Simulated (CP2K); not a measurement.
# HF/def2-SVPD run of CHBrClF (bromochlorofluoromethane)

What is the energy change on altering one bond length of CHBrClF (bromochlorofluoromethane) at HF/def2-SVPD? 

Program for the calculation: CP2K 2026.2.

## (1) Starting point

CHBrClF has 5 atoms, charge 0, and is taken as a singlet. SMILES: `FC(Cl)Br`. The coordinates come from a PBE0-D4/def2-TZVP relaxation.

Bond lengths: F1–C2 1.339 Å, C2–Cl3 1.753 Å, C2–Br4 1.934 Å, C2–H5 1.087 Å. Angles: F1–C2–Cl3 109.8°, F1–C2–Br4 109.3°, Cl3–C2–Br4 111.8°, F1–C2–H5 109.9°, Cl3–C2–H5 108.8°, Br4–C2–H5 107.2°.

## (2) The energy at HF/def2-SVPD

molecule.xyz reads:

```xyz
5

F     -0.468900     0.166900     1.292700
C      0.049600     0.103800     0.059700
Cl     1.396100    -1.018300     0.038800
Br    -1.333700    -0.411000    -1.190000
H      0.406800     1.084900    -0.242500
```

molecule.inp reads:

```
&GLOBAL
   PROJECT molecule
   RUN_TYPE ENERGY
   PRINT_LEVEL MEDIUM
&END

&FORCE_EVAL
   METHOD QS
   &DFT
      BASIS_SET_FILE_NAME ./def2_svpd.basis
      POTENTIAL_FILE_NAME POTENTIAL
      &QS
         METHOD GAPW
         EPS_DEFAULT 1.0E-10
      &END
      &MGRID
         CUTOFF 280
         REL_CUTOFF 50
         NGRIDS 4
      &END
      &POISSON
         PERIODIC NONE
         POISSON_SOLVER MULTIPOLE
      &END
      &SCF
         SCF_GUESS ATOMIC
         EPS_SCF 1.0E-07
         MAX_SCF 80
         ADDED_MOS 5
         &DIAGONALIZATION
            ALGORITHM STANDARD
         &END
         &MIXING
            METHOD DIRECT_P_MIXING
            ALPHA 0.4
         &END
      &END
      &XC
         &XC_FUNCTIONAL NONE
         &END
         &HF
            FRACTION 1
            &SCREENING
               EPS_SCHWARZ 1.0E-10
            &END
            &MEMORY
               MAX_MEMORY 1050
            &END
         &END
      &END
      &PRINT
         &MOMENTS
            PERIODIC F
            REFERENCE COM
            MAX_MOMENT 1
         &END
         &MO ON
            ENERGIES T
            OCCUPATION_NUMBERS T
            NDIGITS 6
            &EACH
               QS_SCF 0
            &END
            ADD_LAST NUMERIC
         &END
         &LOWDIN ON
         &END
         &HIRSHFELD OFF
         &END
      &END
   &END
   &SUBSYS
      &CELL
         ABC 11.3 10.7 11.1
         PERIODIC NONE
      &END
      &TOPOLOGY
         COORD_FILE_NAME molecule.xyz
         COORD_FILE_FORMAT XYZ
         &CENTER_COORDINATES
         &END
      &END
      &KIND F
         BASIS_SET def2-SVPD
         POTENTIAL ALL
         LEBEDEV_GRID 194
         RADIAL_GRID 100
      &END
      &KIND C
         BASIS_SET def2-SVPD
         POTENTIAL ALL
         LEBEDEV_GRID 194
         RADIAL_GRID 100
      &END
      &KIND Cl
         BASIS_SET def2-SVPD
         POTENTIAL ALL
         LEBEDEV_GRID 194
         RADIAL_GRID 100
      &END
      &KIND Br
         BASIS_SET def2-SVPD
         POTENTIAL ALL
         LEBEDEV_GRID 194
         RADIAL_GRID 100
      &END
      &KIND H
         BASIS_SET def2-SVPD
         POTENTIAL ALL
         LEBEDEV_GRID 194
         RADIAL_GRID 100
      &END
   &END
&END
```

The run is started by

```bash
$ OMP_NUM_THREADS=1 cp2k.psmp molecule.inp > molecule.out
```

What it wrote:

```text
CP2K| version string:                                       CP2K version 2026.2
[...]
 GLOBAL| Method name                                                        CP2K
[...]
 GLOBAL| Run type                                                         ENERGY
[...]
 DFT| Spin restricted Kohn-Sham (RKS) calculation                            RKS
 DFT| Multiplicity                                                             1
[...]
 DFT| Charge                                                                   0
[...]
 QS| Method:                                                                GAPW
[...]
 QS| Density cutoff [a.u.]:                                                140.0
[...]
 QS| Relative density cutoff [a.u.]:                                        25.0
[...]
                             - Atoms:                                          5
[...]
                             - Spherical basis functions:                    119
[...]
 Number of electrons:                                                         68
[...]
     1 P_Mix/Diag. 0.40E+00   13.0     0.49691226     -3169.9739016473 -3.17E+03
[...]
    21 DIIS/Diag.  0.65E-07    0.8     0.00000002     -3169.2272212986 -9.09E-13
  *** SCF run converged in    21 steps ***
[...]
  Overlap energy of the core charge distribution:               0.00000110669190
  Self energy of the core charge distribution:              -1025.06127650542976
  Core Hamiltonian energy:                                  -2352.66223647094694
  Hartree energy:                                             221.50191136482070
  Exchange-correlation energy:                                  0.00000000000000
  Hartree-Fock Exchange energy:                              -132.77083323719896
[...]
                     Mulliken Population Analysis
 #  Atom  Element  Kind  Atomic population                           Net charge
       1     F        1          9.527931                             -0.527931
       2     C        2          5.121361                              0.878639
       3     Cl       3         17.384122                             -0.384122
       4     Br       4         35.108483                             -0.108483
       5     H        5          0.858103                              0.141897
 # Total charge                             68.000000                  0.000000
[...]
  Dipole moment [Debye]
    X=  0.5321799E+00 Y=  0.1109612E+01 Z= -0.6425677E+00  Total=      1.3882892
 ENERGY| Total FORCE_EVAL ( QS ) energy [hartree]          -3169.227221298563109
[...]
```

It took 31 s on 1 thread of Arm Neoverse V1, shared host; peak memory 0.79 GiB.

## (3) The distorted shape, same level

mol.inp reads:

```
&GLOBAL
 PROJECT_NAME mol
 RUN_TYPE ENERGY
 PRINT_LEVEL MEDIUM
&END GLOBAL

&FORCE_EVAL
 METHOD Quickstep
 &DFT
  BASIS_SET_FILE_NAME ./def2_svpd.basis
  POTENTIAL_FILE_NAME POTENTIAL
  CHARGE 0
  MULTIPLICITY 1
  &QS
   METHOD GAPW
   EPS_DEFAULT 1.0E-10
  &END QS
  ! plane-wave cutoff in Ry
  &MGRID
   CUTOFF 280
   REL_CUTOFF 50
   NGRIDS 4
  &END MGRID
  &POISSON
   PERIODIC NONE
   POISSON_SOLVER MULTIPOLE
  &END POISSON
  ! SCF settings
  &SCF
   SCF_GUESS ATOMIC
   EPS_SCF 1.0E-07
   MAX_SCF 100
   ADDED_MOS 10
   &DIAGONALIZATION
    ALGORITHM STANDARD
   &END DIAGONALIZATION
   &MIXING
    METHOD DIRECT_P_MIXING
    ALPHA 0.4
   &END MIXING
  &END SCF
  ! exchange and correlation
  &XC
   &XC_FUNCTIONAL NONE
   &END XC_FUNCTIONAL
   &HF
    FRACTION 1
    &SCREENING
     EPS_SCHWARZ 1.0E-10
     SCREEN_ON_INITIAL_P F
    &END SCREENING
    &INTERACTION_POTENTIAL
     POTENTIAL_TYPE COULOMB
    &END INTERACTION_POTENTIAL
    &MEMORY
     MAX_MEMORY 1050
    &END MEMORY
   &END HF
  &END XC
  ! extra output
  &PRINT
   &MOMENTS
    PERIODIC F
    REFERENCE COM
    MAX_MOMENT 1
   &END MOMENTS
   &MO ON
    ENERGIES T
    OCCUPATION_NUMBERS T
    NDIGITS 6
    &EACH
     QS_SCF 0
    &END EACH
    ADD_LAST NUMERIC
   &END MO
   &LOWDIN ON
   &END LOWDIN
   &HIRSHFELD OFF
   &END HIRSHFELD
  &END PRINT
 &END DFT
 &SUBSYS
  &CELL
   ABC [angstrom] 11.3 11 11.1
   PERIODIC NONE
  &END CELL
  &COORD
   F      5.149900     5.486454     6.791350
   C      5.668400     5.423354     5.558350
   Cl     7.014900     4.301254     5.537450
   Br     4.285100     4.908554     4.308650
   H      6.132746     6.698746     5.165502
  &END COORD
  &KIND F
   BASIS_SET def2-SVPD
   POTENTIAL ALL
   LEBEDEV_GRID 194
   RADIAL_GRID 100
  &END KIND
  &KIND C
   BASIS_SET def2-SVPD
   POTENTIAL ALL
   LEBEDEV_GRID 194
   RADIAL_GRID 100
  &END KIND
  &KIND Cl
   BASIS_SET def2-SVPD
   POTENTIAL ALL
   LEBEDEV_GRID 194
   RADIAL_GRID 100
  &END KIND
  &KIND Br
   BASIS_SET def2-SVPD
   POTENTIAL ALL
   LEBEDEV_GRID 194
   RADIAL_GRID 100
  &END KIND
  &KIND H
   BASIS_SET def2-SVPD
   POTENTIAL ALL
   LEBEDEV_GRID 194
   RADIAL_GRID 100
  &END KIND
 &END SUBSYS
&END FORCE_EVAL
```

The run is started by

```bash
$ OMP_NUM_THREADS=1 cp2k.psmp -i mol.inp -o mol.out
```

What it wrote:

```text
CP2K| version string:                                       CP2K version 2026.2
[...]
 GLOBAL| Method name                                                        CP2K
[...]
 GLOBAL| Run type                                                         ENERGY
[...]
 DFT| Spin restricted Kohn-Sham (RKS) calculation                            RKS
 DFT| Multiplicity                                                             1
[...]
 DFT| Charge                                                                   0
[...]
 QS| Method:                                                                GAPW
[...]
 QS| Density cutoff [a.u.]:                                                140.0
[...]
 QS| Relative density cutoff [a.u.]:                                        25.0
[...]
                             - Atoms:                                          5
[...]
                             - Spherical basis functions:                    119
[...]
 Number of electrons:                                                         68
[...]
     1 P_Mix/Diag. 0.40E+00   13.0     0.38703279     -3169.7598671449 -3.17E+03
[...]
    20 DIIS/Diag.  0.81E-07    0.9     0.00000002     -3169.1825578537  1.82E-12
  *** SCF run converged in    20 steps ***
[...]
  Overlap energy of the core charge distribution:               0.00000015737733
  Self energy of the core charge distribution:              -1025.06127650542976
  Core Hamiltonian energy:                                  -2352.92981679769082
  Hartree energy:                                             221.73416032814865
  Exchange-correlation energy:                                  0.00000000000000
  Hartree-Fock Exchange energy:                              -132.65945141444237
[...]
                     Mulliken Population Analysis
 #  Atom  Element  Kind  Atomic population                           Net charge
       1     F        1          9.499528                             -0.499528
       2     C        2          5.484190                              0.515810
       3     Cl       3         17.352764                             -0.352764
       4     Br       4         35.083010                             -0.083010
       5     H        5          0.580508                              0.419492
 # Total charge                             68.000000                 -0.000000
[...]
  Dipole moment [Debye]
    X=  0.5183302E+00 Y=  0.1050967E+01 Z= -0.6631109E+00  Total=      1.3464448
 ENERGY| Total FORCE_EVAL ( QS ) energy [hartree]          -3169.182557853694561
[...]
```

It took 32 s on 1 thread of Arm Neoverse V1, shared host; peak memory 0.84 GiB.

## (4) Summary of results

Level: HF/def2-SVPD.

| quantity | value |
| --- | --- |
| first shape: total energy | -3169.22722 Eh |
| first shape: dipole moment | 1.39 D |
| first shape: HOMO energy | -11.76 eV |
| first shape: LUMO energy | 1.88 eV |
| first shape: HOMO–LUMO gap | 13.64 eV |
| distorted shape: total energy | -3169.18256 Eh |
| distorted shape: dipole moment | 1.35 D |
| distorted shape: HOMO energy | -11.70 eV |
| distorted shape: LUMO energy | 1.70 eV |
| distorted shape: HOMO–LUMO gap | 13.40 eV |
| energy change with the C2–H5 bond stretched from 1.087 to 1.413 Å | 1.215 eV |

**Reading.** With the C2–H5 bond stretched from 1.087 to 1.413 Å the energy rises by 1.22 eV (117 kJ/mol). The first shape isn't relaxed at this level, so the change isn't measured from a minimum.
